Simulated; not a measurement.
# C20N: the cost of one run

Computed with an electronic-structure code (DFT PBE, scalar-relativistic, plane waves, PAW, unless a step's input says otherwise).

2 further runs of the same task are left out: 2 set aside as unsound or not needed.

## (1) The starting structure

The structure is cubic, space group Fd-3m (No. 227). Conventional cell: a = 3.572 Å, b = 3.572 Å, c = 3.572 Å, α = 90.00°, β = 90.00°, γ = 90.00°. Around C (site symmetry -43m) lie 4 C at 1.55 Å.

Coordinates:

```
C
1.0
     0.00000    1.78577    1.78577
     1.78577    0.00000    1.78577
     1.78577    1.78577    0.00000
C
2
Direct
  0.50000 0.50000 0.50000
  0.75000 0.75000 0.75000
```

It is the result of an earlier relaxation at this level (volume 5.69 Å³/atom; gap on the mesh: 4.15 eV).

## (4) Setting up the map

Atoms count from 1 in the order of the input.

N is moved over the surface cell; relaxed at each place: the height of the adsorbate's atoms; substrate rigid; the origin of the map has the adsorbate above C17.

First coordinate, position of N21 along the first surface vector, from above C17: 6 values from 0.000 to 0.833, periodic. Second coordinate, position of N21 along the second surface vector, from above C17: 6 values from 0.000 to 0.833, periodic.

Relaxed at each point: the height of the adsorbate's atoms; substrate rigid. Points are written as (first, second).

The two vectors of the plane (Å): (2.526, 0.000, 0.000); (0.000, 3.571, 0.000).

(The set-up runs are not shown.)

## (5) Point (1/6, 0/6) of the map's two axes

Input file input.yaml:

```yaml
crystal:
  lattice:
    - [5.0509324483, 0.0, 0.0]
    - [0.0, 3.5715485855, 0.0]
    - [0.0, 0.0, 20.3790411838]
  atoms:
    - { symbol: C, position: [0.25, 0.0, 0.1962800882] }
    - { symbol: C, position: [0.75, 0.0, 0.1962800882] }
    - { symbol: C, position: [0.0, 0.25, 0.1962800882] }
    - { symbol: C, position: [0.5, 0.25, 0.1962800882] }
    - { symbol: C, position: [0.0, 0.5, 0.2582424298] }
    - { symbol: C, position: [0.5, 0.5, 0.2582424298] }
    - { symbol: C, position: [0.25, 0.75, 0.2582424298] }
    - { symbol: C, position: [0.75, 0.75, 0.2582424298] }
    - { symbol: C, position: [0.25, 0.0024640196, 0.3199149154] }
    - { symbol: C, position: [0.75, 0.0024640196, 0.3199149154] }
    - { symbol: C, position: [0.0, 0.2475359804, 0.3199149154] }
    - { symbol: C, position: [0.5, 0.2475359804, 0.3199149154] }
    - { symbol: C, position: [0.0, 0.5097084332, 0.3835991953] }
    - { symbol: C, position: [0.5, 0.5097084332, 0.3835991953] }
    - { symbol: C, position: [0.25, 0.7402915668, 0.3835991953] }
    - { symbol: C, position: [0.75, 0.7402915668, 0.3835991953] }
    - { symbol: C, position: [0.25, 0.029493191, 0.4356947466] }
    - { symbol: C, position: [0.75, 0.029493191, 0.4356947466] }
    - { symbol: C, position: [0.0, 0.220506809, 0.4356947466] }
    - { symbol: C, position: [0.5, 0.220506809, 0.4356947466] }
    - { symbol: "N", position: [0.3333333333, 0.029493191, 0.5024605851], spin: 3.0 }
basis:
  ecutwfc: 420
kpoints:
  mp_grid: { grid: [5, 8, 1] }
hamiltonian:
  xc: pbe
  pseudopotentials: { kind: paw, paw: { folder: soft_1 } }
scf:
  occupations: { method: gaussian, width: 0.05 }
output:
  forces: true
  eigenvalues: true
  populations: true
magnetization:
  spin_polarized: true
relax:
  adjacent_minimum: "off"
  f_tol: 0.025
  max_steps: 16
  constraints:
    - { sites: [0, 1, 2, 3, 4, 5, 6, 7, 8, 9, 10, 11, 12, 13, 14, 15, 16, 17, 18, 19] }
    - { sites: [20], fix: xy }
efield:
  axis: 3
  dipole_correction: true
  ramp_width: 0.04
```

Run with:

```bash
$ dft run input.yaml --threads 2 --pin off --max-ram 6144MiB --backend cpu --events-out ev --progress --plain --runs-dir out
```

Q: Estimate wall time and peak memory on 2 threads of AMD EPYC 9R45 (Zen 5), shared host.

About 99 s, with a peak of 1.2 GiB.
